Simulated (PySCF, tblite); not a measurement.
# C₅H₆GeN₂S: geometry, infrared bands and NMR shifts

Wanted: the infrared bands and NMR shifts of C₅H₆GeN₂S (`N#Cc1cc([CH2][GeH3])sn1`), by calculation.

Programs: tblite 0.8.0 and PySCF 2.14.0, with density-fitted response routines of our own. Each step states its level of theory. These are calculated values for one molecule in the gas phase, unless marked as measured. Atoms count from 0, in the outputs and in this text.

### 1 Starting geometry

15 atoms, charge 0, multiplicity 1; geometry from: force field or distance geometry start.

Bonds of the start (Å): N0–C1 1.16, C1–C2 1.43, C2–C3 1.43, C3–C4 1.40, C4–C5 1.49, C5–Ge6 1.94, C4–S7 1.66, S7–N8 1.66, N8–C2 1.36, C3–H9 1.07, C5–H10 1.11, C5–H11 1.11, Ge6–H12 1.55, Ge6–H13 1.55, Ge6–H14 1.56.

### 2 Geometry optimisation with GFN2-xTB

The job: settings as JSON, then the geometry in Å.

```
{"job": {"kind": "relax", "xc": "GFN2-xTB", "basis": "xTB"}, "charge": 0, "multiplicity": 1}
N      4.460400    -0.094200    -1.025500
C      3.436600    -0.314800    -0.518300
C      2.196400    -0.605900     0.135300
C      1.136200     0.346900     0.170900
C      0.016700    -0.137800     0.856100
C     -1.301700     0.549200     1.013000
Ge    -2.412900     0.224800    -0.548400
S      0.404400    -1.688700     1.307500
N      1.953700    -1.809000     0.716600
H      1.187300     1.323600    -0.261800
H     -1.144100     1.641300     1.128700
H     -1.814700     0.161100     1.922100
H     -2.646500    -1.302300    -0.689200
H     -1.696700     0.767900    -1.810300
H     -3.779400     0.945900    -0.360900
```

Launch:

```sh
OMP_NUM_THREADS=1 python probes_run.py task.json out
```

This one command runs all jobs of the session in turn.

What it wrote:

```text
step      E/eV     max force
  0    -672.19786    2.801
  1    -672.37035    5.812
  2    -672.40490    3.593
  3    -672.53357    0.844
  4    -672.55430    0.619
  5    -672.57149    0.701
  6    -672.58144    0.259
  7    -672.58489    0.181
  8    -672.58797    0.155
  9    -672.58959    0.128
 10    -672.59145    0.127
 11    -672.59256    0.084
 12    -672.59314    0.066
 13    -672.59349    0.060
 14    -672.59382    0.049
 15    -672.59409    0.043
 16    -672.59429    0.036
 17    -672.59446    0.035
 18    -672.59465    0.038
 19    -672.59485    0.045
 20    -672.59501    0.040
 21    -672.59515    0.026
 22    -672.59530    0.030
 23    -672.59546    0.040
 24    -672.59559    0.035
 25    -672.59568    0.026
 26    -672.59577    0.033
 27    -672.59588    0.035
 28    -672.59600    0.034
 29    -672.59609    0.026
 30    -672.59616    0.020
 31    -672.59621    0.025
 32    -672.59626    0.019
 33    -672.59633    0.023
 34    -672.59640    0.025
 35    -672.59648    0.030
 36    -672.59656    0.030
 37    -672.59662    0.020
 38    -672.59668    0.022
 39    -672.59675    0.024
 40    -672.59684    0.039
 41    -672.59695    0.038
 42    -672.59703    0.021
 43    -672.59709    0.022
 44    -672.59715    0.025
 45    -672.59726    0.042
 46    -672.59744    0.052
 47    -672.59774    0.055
 48    -672.59818    0.056
 49    -672.59866    0.052
 50    -672.59913    0.062
 51    -672.59964    0.068
 52    -672.60003    0.042
 53    -672.60024    0.028
 54    -672.60039    0.031
 55    -672.60059    0.045
 56    -672.60078    0.055
 57    -672.60090    0.031
 58    -672.60099    0.017
 59    -672.60102    0.014
 60    -672.60106    0.017
 61    -672.60110    0.018
 62    -672.60114    0.010
 63    -672.60116    0.012
 64    -672.60118    0.012
 65    -672.60120    0.012
 66    -672.60122    0.012
 67    -672.60124    0.011
 68    -672.60125    0.011
 69    -672.60127    0.014
 70    -672.60130    0.016
 71    -672.60136    0.024
 72    -672.60142    0.030
 73    -672.60150    0.033
 74    -672.60159    0.030
 75    -672.60169    0.024
 76    -672.60177    0.017
 77    -672.60181    0.015
 78    -672.60183    0.013
 79    -672.60185    0.014
 80    -672.60188    0.015
 81    -672.60191    0.020
 82    -672.60194    0.019
 83    -672.60196    0.015
 84    -672.60198    0.013
 85    -672.60201    0.014
 86    -672.60203    0.019
 87    -672.60206    0.021
 88    -672.60211    0.020
 89    -672.60219    0.027
 90    -672.60226    0.026
 91    -672.60230    0.015
 92    -672.60232    0.012
 93    -672.60234    0.012
 94    -672.60235    0.010
 95    -672.60237    0.008
```

Step by step: (not every step is listed)

```csv
step,energy from step 0 (eV),largest force (eV/Å)
0,0.0000,2.8014
1,-0.1725,5.8116
2,-0.2070,3.5930
3,-0.3357,0.8444
4,-0.3564,0.6193
5,-0.3736,0.7007
6,-0.3836,0.2586
7,-0.3870,0.1808
8,-0.3901,0.1549
16,-0.3964,0.0365
24,-0.3977,0.0353
32,-0.3984,0.0191
40,-0.3990,0.0391
48,-0.4003,0.0556
56,-0.4029,0.0549
64,-0.4033,0.0121
72,-0.4036,0.0302
80,-0.4040,0.0148
88,-0.4043,0.0197
90,-0.4044,0.0260
91,-0.4044,0.0147
92,-0.4045,0.0122
93,-0.4045,0.0117
94,-0.4045,0.0105
95,-0.4045,0.0077
```

Distances of close pairs at the start and the end, largest changes first:

```csv
bond,before (Å),after (Å),change (Å)
C4–S7,1.661,1.733,+0.071
Ge6–H14,1.556,1.494,-0.062
Ge6–H12,1.551,1.493,-0.058
Ge6–H13,1.549,1.493,-0.057
C5–Ge6,1.944,1.991,+0.047
S7–N8,1.663,1.619,-0.044
C2–N8,1.358,1.317,-0.041
C3–C4,1.399,1.367,-0.032
```

The final coordinates are the input of the step that follows.

### 3 Vibrational analysis with GFN2-xTB

The job: settings as JSON, then the geometry in Å.

```
{"job": {"kind": "ir", "xc": "GFN2-xTB", "basis": "xTB"}, "charge": 0, "multiplicity": 1}
N      4.558648    -0.138988    -0.769614
C      3.506965    -0.365667    -0.375304
C      2.197590    -0.584747     0.103242
C      1.224381     0.440871     0.211634
C      0.058514    -0.065172     0.714742
C     -1.232500     0.605444     0.951235
Ge    -2.515989     0.146635    -0.499512
S      0.271353    -1.762165     0.991624
N      1.808102    -1.784097     0.483401
H      1.392779     1.467005    -0.059473
H     -1.089676     1.686593     0.987613
H     -1.660042     0.286957     1.903765
H     -2.710274    -1.332909    -0.540792
H     -1.983777     0.597758    -1.819148
H     -3.830488     0.810472    -0.247774
```

What it wrote:

```text
mode    cm-1     km/mol
  1      23.5      0.96
  2      65.1      1.97
  3     106.2      0.85
  4     127.8      3.12
  5     136.6      2.74
  6     240.8      0.45
  7     284.7      1.81
  8     434.0     22.23
  9     443.6     21.63
 10     455.3     29.61
 11     487.6      9.87
 12     506.8      1.01
 13     534.1     20.22
 14     590.8     20.03
 15     629.8     49.61
 16     640.3      0.85
 17     692.0     24.98
 18     760.3    386.58
 19     781.7    113.98
 20     809.3     18.82
 21     848.6     48.37
 22     853.3    117.27
 23     868.7     56.29
 24     990.7      2.65
 25    1061.5     18.11
 26    1105.8      6.66
 27    1169.1     68.80
 28    1185.3      2.31
 29    1361.5     24.86
 30    1422.3     34.92
 31    1437.8     75.36
 32    1530.9     14.04
 33    2002.4    103.08
 34    2091.9    464.94
 35    2097.5    358.62
 36    2376.4    239.71
 37    2955.2     16.52
 38    2968.1     13.35
 39    3140.3      8.32
```

The strongest bands and the atoms that carry them (share of the mass-weighted mode):

```csv
cm⁻¹,km/mol,atoms
760,386.6,"H13 34 %, H12 30 %, H14 30 %"
782,114.0,"C5 22 %, H10 20 %, H11 20 %, H14 11 %"
853,117.3,"H13 44 %, H12 43 %, H14 12 %"
1438,75.4,"C2 45 %, N8 19 %, H10 10 %"
2002,103.1,"H14 41 %, H12 30 %, H13 29 %"
2092,464.9,"H14 57 %, H12 26 %, H13 16 %"
2098,358.6,"H13 55 %, H12 43 %"
2376,239.7,"C1 60 %, N0 39 %"
```

### 4 Shielding tensors: PBE0/pcSseg-1

The job, as its differences from that of step 3:

```diff
@@ -1,2 +1,2 @@
-{"job": {"kind": "ir", "xc": "GFN2-xTB", "basis": "xTB"}, "charge": 0, "multiplicity": 1}
+{"job": {"kind": "nmr", "xc": "PBE0", "basis": "pcSseg-1"}, "charge": 0, "multiplicity": 1}
 N      4.558648    -0.138988    -0.769614
```

Level: GIAO PBE0/pcSseg-1 NMR shielding, non-relativistic, gas phase.

What it wrote:

```text
coarse grid: 64704 points
cycle   1  E = -2777.6748947614  dE =  9.619e-01  |g| = 9.500e-01  |ddm| = 4.223e+00
cycle   2  E = -2777.5338301564  dE =  1.411e-01  |g| = 1.213e+00  |ddm| = 1.548e+00
cycle   3  E = -2777.7325007010  dE = -1.987e-01  |g| = 4.037e-01  |ddm| = 1.175e+00
cycle   4  E = -2777.7649320399  dE = -3.243e-02  |g| = 9.508e-02  |ddm| = 3.323e-01
cycle   5  E = -2777.7663221154  dE = -1.390e-03  |g| = 3.500e-02  |ddm| = 1.103e-01
cycle   6  E = -2777.7666030527  dE = -2.809e-04  |g| = 8.787e-03  |ddm| = 4.223e-02
cycle   7  E = -2777.7666175744  dE = -1.452e-05  |g| = 4.239e-03  |ddm| = 1.443e-02
cycle   8  E = -2777.7666221415  dE = -4.567e-06  |g| = 8.461e-04  |ddm| = 5.521e-03
final grid: 135040 points
cycle   9  E = -2777.7666467107  dE =  2.989e-07  |g| = 1.414e-03  |ddm| = 2.949e-03
cycle  10  E = -2777.7666453809  dE =  1.330e-06  |g| = 2.695e-03  |ddm| = 4.255e-03
cycle  11  E = -2777.7666472082  dE = -1.827e-06  |g| = 2.613e-04  |ddm| = 2.853e-03
cycle  12  E = -2777.7666472243  dE = -1.604e-08  |g| = 5.332e-05  |ddm| = 2.956e-04
cycle  13  E = -2777.7666472250  dE = -6.830e-10  |g| = 1.397e-05  |ddm| = 6.185e-05
converged SCF energy = -2777.7666472250

GIAO shielding tensors (ppm)
atom      isotropic    diamagn.    paramagn.     s11        s22        s33       span
  0 N      -48.360     339.761    -388.121   -212.608   -180.725    248.254    460.862
  1 C       67.585     257.612    -190.027    -49.419    -39.277    291.451    340.870
  2 C       42.381     256.008    -213.627    -41.423     56.210    112.357    153.780
  3 C       56.389     251.687    -195.298    -19.309     52.649    135.827    155.136
  4 C        3.684     264.742    -261.059    -76.294    -35.083    122.429    198.724
  5 C      172.616     247.398     -74.782    151.626    173.484    192.738     41.113
  6 Ge    1519.258    2755.180   -1235.923   1412.652   1477.110   1668.011    255.359
  7 S       98.693    1057.611    -958.917    -67.696    151.075    212.702    280.398
  8 N      -93.440     330.168    -423.608   -378.491   -125.302    223.472    601.964
  9 H       24.387      33.552      -9.165     21.658     23.301     28.203      6.545
 10 H       28.810      30.391      -1.581     23.249     27.815     35.367     12.118
 11 H       28.822      29.157      -0.334     24.013     27.468     34.985     10.972
 12 H       28.050      28.926      -0.877     20.873     24.618     38.657     17.783
 13 H       28.102      29.110      -1.009     21.336     24.073     38.896     17.561
 14 H       27.712      28.254      -0.543     21.026     21.843     40.266     19.240
```

It took 92 s on 1 thread of Arm Neoverse N1, shared host; peak memory 1.1 GiB.

Shifts follow as δ = σ(reference) − σ, with reference shieldings (ppm) from runs at the same level and on the same kind of geometry: 1H TMS 31.72, 13C TMS 186.9, 15N NH3 267.7, 33S CS2 504, 73Ge GeMe4 1331. The references are single molecules in the gas phase, so shifts against H2O, NH3, PH3, H3PO4 or CFCl3 are not on the usual liquid scales and can be off by tens of ppm. Atoms listed in one row are averaged.

```csv
atoms,environment,σ (ppm),δ (ppm)
C4,substituted aromatic carbon next to the ring sulfur,3.7,183.2
C2,substituted aromatic carbon next to a ring nitrogen,42.4,144.5
C3,aromatic CH,56.4,130.5
C1,nitrile carbon,67.6,119.3
C5,"sp3 CH2 bonded to Ge, on an aromatic ring",172.6,14.3
H9,hydrogen on an aromatic CH,24.39,7.33
"H12, H13, H14",hydrogen on a germanium bonded to C,27.95,3.76
"H10, H11","hydrogen on an sp3 CH2 bonded to Ge, on an aromatic ring",28.82,2.90
N8,pyridine-type nitrogen of an azole,-93.4,361.2
N0,nitrile nitrogen,-48.4,316.1
Ge6,"germanium bonded to C, 3 H",1519,-188
S7,aromatic ring sulfur,99,405
```

Charges from the same density, by scheme (e):

```csv
atoms,Mulliken,IAO,Hirshfeld,ESP fit
N0,-0.23,-0.22,-0.20,-0.40
C1,0.17,0.15,0.08,0.26
C2,0.12,0.07,0.05,0.39
C3,0.04,-0.22,-0.07,-0.43
C4,-0.44,-0.13,-0.01,0.08
C5,-0.34,-0.51,-0.15,-0.45
Ge6,0.24,0.50,0.31,0.43
S7,0.48,0.53,0.20,0.23
N8,-0.48,-0.44,-0.18,-0.43
```

Mayer bond orders: N0–C1 3.03, C1–C2 1.02, C2–C3 1.18, C3–C4 1.53, C4–C5 1.03, C5–Ge6 0.89, C4–S7 1.19, S7–N8 1.20, N8–C2 1.55.

Ring of atoms C2, C3, C4, S7, N8: NICS(0) -12.3, NICS(1) -11.3, NICS(1)zz -26.1 ppm (means of both faces).

Orbitals, density, ELF and potential are computed afterwards from the orbital file.

Frontier orbitals at PBE0/pcSseg-1, with the share of their density that lies nearest to each atom:

```csv
orbital,energy (eV),lies on
HOMO,-7.83,N8 21 %; C4 18 %; S7 16 %
LUMO,-1.91,"N8 26 %; S7 19 %; C2, C4 about 15 % each"
```

ELF in a plane through or near 4 of the atoms.

Ten even steps from '0' (0.00) to '9' (1.00):
```
0000000000000000000000000000
0000000000000000000000000000
0000000000000000000000000000
0000000000021000000000000000
0000000000799100000000000000
0000121000999300000001000000
0003543200999300100027500000
0016765520799201221289960000
0027878653613632662499990000
0026777284957854761289990000
0004567594565654641169970000
0001346553521662232236520000
0000110027665761026520000000
0000000177285583028740000000
0000000489765796007730000000
0000000489627996003410000000
0000000156205885000000000000
0000000000001441000000000000
0000000000000000000000000000
0000000000000000000000000000
```
The map spans 14.3 Å across and 8.9 Å up, centred on the molecule. Atoms in the plane (x, y in Å): C2 (-2.3, -0.3), C3 (-1.2, 0.6), N8 (-2.0, -1.6), H9 (-1.2, 1.6).

On the surface of density 0.002 e/bohr³ the electrostatic potential runs from -1.69 V near N0 to 1.55 V near H11.

### 5 Results

```
                                                              quantity                                 value
                             strongest single infrared mode (GFN2-xTB)                 2092 cm⁻¹, 465 km/mol
                                          zero-point energy (GFN2-xTB)                         57.5 kcal/mol
                                13C shifts against TMS (PBE0/pcSseg-1)  183.2, 144.5, 130.5, 119.3, 14.3 ppm
1H shifts against TMS (PBE0/pcSseg-1, means over atoms taken as alike)                  7.33, 3.76, 2.90 ppm
                                15N shifts against NH3 (PBE0/pcSseg-1)                      361.2, 316.1 ppm
                             73Ge shifts against GeMe4 (PBE0/pcSseg-1)                              -188 ppm
                                33S shifts against CS2 (PBE0/pcSseg-1)                               405 ppm
                                 surface potential, least and greatest                    -1.69 V and 1.55 V
```

Over 95 steps the energy fell by 0.405 eV; of the close pairs, C4–S7 changed most, 1.661 to 1.733 Å. No mode is imaginary among the 39: a minimum at this level. The strongest single mode, at 2092 cm⁻¹, moves mainly H14. GFN2-xTB is a fitted tight-binding method: band positions and strengths are rough. Its intensities can rank the bands wrongly. At PBE0/pcSseg-1: The largest span, 602 ppm, is at N8, where the paramagnetic term is -424 ppm. NICS(1)zz of -26 ppm above the planar ring from C2 marks a diatropic (aromatic) ring current. By nearest atom (PBE0/pcSseg-1), the HOMO sits on N8 21 %; C4 18 % and the LUMO on N8 26 %; S7 19 %. Spin-orbit coupling is left out, which matters for shieldings and couplings at and beside the heavy atoms.
